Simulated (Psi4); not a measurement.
# SiH3Br (SMILES [SiH3]Br) at HF/def2-TZVP

Aim: the energy change on altering one bond length of SiH3Br at HF/def2-TZVP, from 2 runs. 

The calculation is run with Psi4 1.11.

1 further run of the same task is left out (set aside as unsound or not needed).

### 1 The structure to begin with

SiH3Br has 5 atoms, charge 0, and is taken as a singlet. SMILES: `[SiH3]Br`. The shape is that of a PBE0-D4/def2-TZVP optimisation.

Bond lengths: Si1–Br2 2.219 Å, Si1–H3 1.481 Å, Si1–H4 1.481 Å, Si1–H5 1.481 Å. Angles: Br2–Si1–H3 108.4°, Br2–Si1–H4 108.4°, Br2–Si1–H5 108.4°, H3–Si1–H4 110.5°, H3–Si1–H5 110.5°, H4–Si1–H5 110.5°.

### 2 The energy at HF/def2-TZVP

Contents of run.py:

```python
import psi4

psi4.set_memory(2200000000)
psi4.set_num_threads(1)
psi4.core.set_output_file('output.dat', False)

geom = psi4.geometry("""
0 1
Si
Br 1 2.219274
H 1 1.480573 2 108.39399
H 1 1.480568 3 110.52685 2 118.65793
H 1 1.480568 4 110.52754 3 -122.68346
units angstrom
symmetry c1
no_reorient
no_com
""")

psi4.set_options(dict(basis='def2-TZVP', reference='rhf', puream=True, e_convergence=1e-09, d_convergence=1e-08, scf_type='pk'))

e, wfn = psi4.energy("scf", molecule=geom, return_wfn=True)
psi4.oeprop(wfn, "MULLIKEN_CHARGES", "DIPOLE", "QUADRUPOLE", title="SCF")
print('E =', round(e, 9))
```

Started as:

```
python run.py
```

output.dat:

```text
[...]
  Running in c1 symmetry.
[...]
  Nuclear repulsion =  150.830256526786201
[...]
  Multiplicity = 1
[...]
  Nalpha       = 26
  Nbeta        = 26
[...]
    Number of basis functions: 103
[...]
   @RHF iter   1: -2862.92330005416125   -1.85598e+00   1.17236e-02 ADIIS/DIIS
[...]
   @RHF iter  10: -2863.14887162859986   -4.63842e-11   8.16348e-09 DIIS
[...]
    Orbital Energies [Eh]
    ---------------------
    Doubly Occupied:
       1A   -490.015195     2A    -68.820462     3A    -65.158244
       4A    -58.513025     5A    -58.512283     6A    -58.512283
       7A     -9.831980     8A     -7.442495     9A     -7.438351
      10A     -7.438351    11A     -6.167255    12A     -4.274067
      13A     -4.273022    14A     -4.273022    15A     -3.184268
      16A     -3.182120    17A     -3.182120    18A     -3.177094
      19A     -3.177094    20A     -1.016725    21A     -0.726570
      22A     -0.519951    23A     -0.519949    24A     -0.492677
      25A     -0.419645    26A     -0.419645
[...]
  @RHF Final Energy: -2863.14887162859986
   => Energetics <=
    Nuclear Repulsion Energy =            150.8302565267862008
    One-Electron Energy =               -4286.5824730345211719
    Two-Electron Energy =                1272.6033448791354203
    Total Energy =                      -2863.1488716285998635
[...]
 Multipole Moments:
 ------------------------------------------------------------------------------------
     Multipole            Electronic (a.u.)      Nuclear  (a.u.)        Total (a.u.)
 ------------------------------------------------------------------------------------
 L = 1.  Multiply by 2.5417464519 to convert [e a0] to [Debye]
 Dipole X            :          0.0000017           -0.0000014            0.0000004
 Dipole Y            :         -0.0000116            0.0000071           -0.0000044
 Dipole Z            :         10.5796159          -11.1759563           -0.5963404
 Magnitude           :                                                    0.5963404
 L = 2.  Multiply by 1.3450342976 to convert [e a0^2] to [Debye ang]
 Quadrupole XX       :        -35.9667031           10.5730359          -25.3936672
 Quadrupole XY       :         -0.0000095            0.0000091           -0.0000003
[...]
  Mulliken Charges: (a.u.)
   Center  Symbol    Alpha    Beta     Spin     Total
       1    SI     6.80179  6.80179  0.00000  0.39643
       2    BR    17.65105 17.65105  0.00000 -0.30209
       3     H     0.51572  0.51572  0.00000 -0.03145
       4     H     0.51572  0.51572  0.00000 -0.03145
       5     H     0.51572  0.51572  0.00000 -0.03145
   Total alpha = 26.00000, Total beta = 26.00000, Total charge = -0.00000
```

The script printed:

```text
E = -2863.148871629
```

Run time: 2.9 s. Hardware: 1 thread of Intel Xeon 6975P-C (Granite Rapids), shared host; peak memory 0.45 GiB.

### 3 The distorted shape, same level

Contents of run.py:

```python
import psi4

psi4.set_memory(2200000000)
psi4.set_num_threads(1)
psi4.set_output_file('brh3si.out', False)

geom = psi4.geometry("""
0 1
Si    -0.003994     0.292314     0.304465
Br     1.996446    -0.468916     0.890935
H     -0.921124     0.131044     1.455535
H     -0.625550    -0.731350    -1.202270
H      0.127916     1.721774    -0.057925
symmetry c1
no_reorient
no_com
""")

options = {'basis': 'def2-TZVP', 'puream': True, 'e_convergence': 1e-09, 'd_convergence': 1e-08, 'scf_type': 'pk'}
psi4.set_options(options)

E, wfn = psi4.energy('hf', return_wfn=True)
psi4.oeprop(wfn, 'MULLIKEN_CHARGES', 'WIBERG_LOWDIN_INDICES', 'DIPOLE', title='HF')
print('E =', round(E, 9))
for k, v in sorted(psi4.core.scalar_variables().items()):
    print(f'{k:45s} {v:18.10f}')
```

Started as:

```
python run.py
```

brh3si.out:

```text
[...]
  Running in c1 symmetry.
[...]
  Nuclear repulsion =  149.011603674452971
[...]
  Multiplicity = 1
[...]
  Nalpha       = 26
  Nbeta        = 26
[...]
    Number of basis functions: 103
[...]
   @RHF iter   1: -2862.87849182511945   -1.94670e+00   1.17309e-02 ADIIS/DIIS
[...]
   @RHF iter  10: -2863.10603350974134   -4.95675e-11   8.86351e-09 DIIS
[...]
    Orbital Energies [Eh]
    ---------------------
    Doubly Occupied:
       1A   -490.022544     2A    -68.851624     3A    -65.165492
       4A    -58.520299     5A    -58.519521     6A    -58.519502
       7A     -9.839159     8A     -7.449738     9A     -7.445468
      10A     -7.445395    11A     -6.192897    12A     -4.299911
      13A     -4.298890    14A     -4.298367    15A     -3.191579
      16A     -3.189398    17A     -3.189300    18A     -3.184102
      19A     -3.184102    20A     -1.022683    21A     -0.714110
      22A     -0.528215    23A     -0.502615    24A     -0.467705
      25A     -0.425779    26A     -0.407022
[...]
  @RHF Final Energy: -2863.10603350974134
   => Energetics <=
    Nuclear Repulsion Energy =            149.0116036744529708
    One-Electron Energy =               -4282.4844408710632706
    Two-Electron Energy =                1270.3668036868687068
    Total Energy =                      -2863.1060335097417919
[...]
 Multipole Moments:
 ------------------------------------------------------------------------------------
     Multipole            Electronic (a.u.)      Nuclear  (a.u.)        Total (a.u.)
 ------------------------------------------------------------------------------------
 L = 1.  Multiply by 2.5417464519 to convert [e a0] to [Debye]
 Dipole X            :       -129.6472562          129.2590358           -0.3882204
 Dipole Y            :         21.4988874          -21.1615235            0.3373639
 Dipole Z            :        -67.2654307           67.3509257            0.0854950
 Magnitude           :                                                    0.5213817
[...]
  Mulliken Charges: (a.u.)
   Center  Symbol    Alpha    Beta     Spin     Total
       1    SI     6.82284  6.82284  0.00000  0.35433
       2    BR    17.63877 17.63877  0.00000 -0.27753
       3     H     0.50655  0.50655  0.00000 -0.01309
       4     H     0.52531  0.52531  0.00000 -0.05062
       5     H     0.50655  0.50655  0.00000 -0.01309
   Total alpha = 26.00000, Total beta = 26.00000, Total charge = -0.00000
  Wiberg Bond Indices using Orthogonal Lowdin Orbitals:
[...]
```

Standard output:

```text
E = -2863.10603351
CURRENT ENERGY                                  -2863.1060335097
CURRENT REFERENCE ENERGY                        -2863.1060335097
DD SOLVATION ENERGY                                 0.0000000000
HF KINETIC ENERGY                                2862.7709433730
HF POTENTIAL ENERGY                             -5725.8769768827
HF TOTAL ENERGY                                 -2863.1060335097
HF VIRIAL RATIO                                     2.0001170510
NUCLEAR REPULSION ENERGY                          149.0116036745
ONE-ELECTRON ENERGY                             -4282.4844408711
PCM POLARIZATION ENERGY                             0.0000000000
PE ENERGY                                           0.0000000000
SCF ITERATION ENERGY                            -2863.1060335097
SCF ITERATIONS                                     10.0000000000
SCF TOTAL ENERGY                                -2863.1060335097
TWO-ELECTRON ENERGY                              1270.3668036869
```

Run time: 2.8 s. Hardware: 1 thread of Intel Xeon 6975P-C (Granite Rapids), shared host; peak memory 0.45 GiB.

### 4 Results

Level: HF/def2-TZVP.

| quantity | value |
| --- | --- |
| first shape: total energy | -2863.14887 Eh |
| first shape: dipole moment | 1.52 D |
| first shape: HOMO energy | -11.42 eV |
| first shape: LUMO energy | 2.84 eV |
| first shape: HOMO–LUMO gap | 14.26 eV |
| distorted shape: total energy | -2863.10603 Eh |
| distorted shape: dipole moment | 1.33 D |
| distorted shape: HOMO energy | -11.08 eV |
| distorted shape: LUMO energy | 2.58 eV |
| distorted shape: HOMO–LUMO gap | 13.66 eV |
| energy change with the Si1–H4 bond stretched from 1.481 to 1.925 Å | 1.166 eV |

**Reading.** With the Si1–H4 bond stretched from 1.481 to 1.925 Å the energy rises by 1.17 eV (27 kcal/mol). The first shape isn't relaxed at this level, so the change isn't measured from a minimum. Mulliken charges (distorted shape) run from -0.28 on Br2 to +0.35 on Si1.
